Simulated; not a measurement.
**Ionisation of Db: one atom, several choices of relativity**

One table from this session's results is given with a row withheld; the runs are named, their logs left out.

The numbers are computed with a radial shooting solver on a logarithmic mesh, Libxc functionals (Kohn-Sham, LDA (Slater exchange, Perdew-Wang correlation), spin-unpolarised, spherical densities), except any that are marked as measured or tabulated.

## What is computed

| Item | Value |
| --- | --- |
| element | dubnium (Z = 105) |
| charge | 0 |
| electrons | 105 |
| configuration | [Rn] 5f14 6d3 7s2 |
| ion | Db⁺, [Rn] 5f14 6d2 7s2 |
| choices | non-relativistic; scalar-relativistic; Dirac, 2j+1 shares; Dirac, low j first; scalar-relativistic, finite nucleus; Dirac, 2j+1 shares, finite nucleus; Dirac, c × 1.5; Dirac, c × 100; Dirac, c × 2 |

Set-up of the first run:

The run's settings:

```text
Z 105
configuration [Rn] 5f14 6d3 7s2 7p0 6f0
relativity non-relativistic
functional lda,pw
spin unpolarised
nucleus point
```

Steps of the session up to this table: non-relativistic: Db.

One table of the session follows, with a row left open; its other results are not shown here.

It belongs to the step «non-relativistic: Db». Sizes of the orbitals, from the radial functions (bohr):

```
level     <r>  outermost maximum (interpolated)  90 % within  nodes
   5p  0.6321                             0.600        0.895      3
   5d  0.6796                             0.627        0.982      2
   6s   1.366                              1.24         1.94      5
   5f  0.8474                             0.698         1.30      1
   6p   1.522                              1.34         2.20      4
   6d       ?                                 ?            ?      ?
   7s   3.911                              3.32         5.76      6
   7p   5.203                              4.26         7.83      5
```

Estimate the missing values for 6d.

As computed: <r>: 2.295; outermost maximum (interpolated): 1.76; 90 % within: 3.59; nodes: 3. In the column «<r>» it lies between 6p (1.522) and 7s (3.911).

To keep in mind: Spin polarisation and multiplet splitting of open shells are left out at every level.

Cost: 18 timed runs behind this took 0.15 to 0.28 s of wall time each (median 0.25 s), on one thread (processor not recorded).
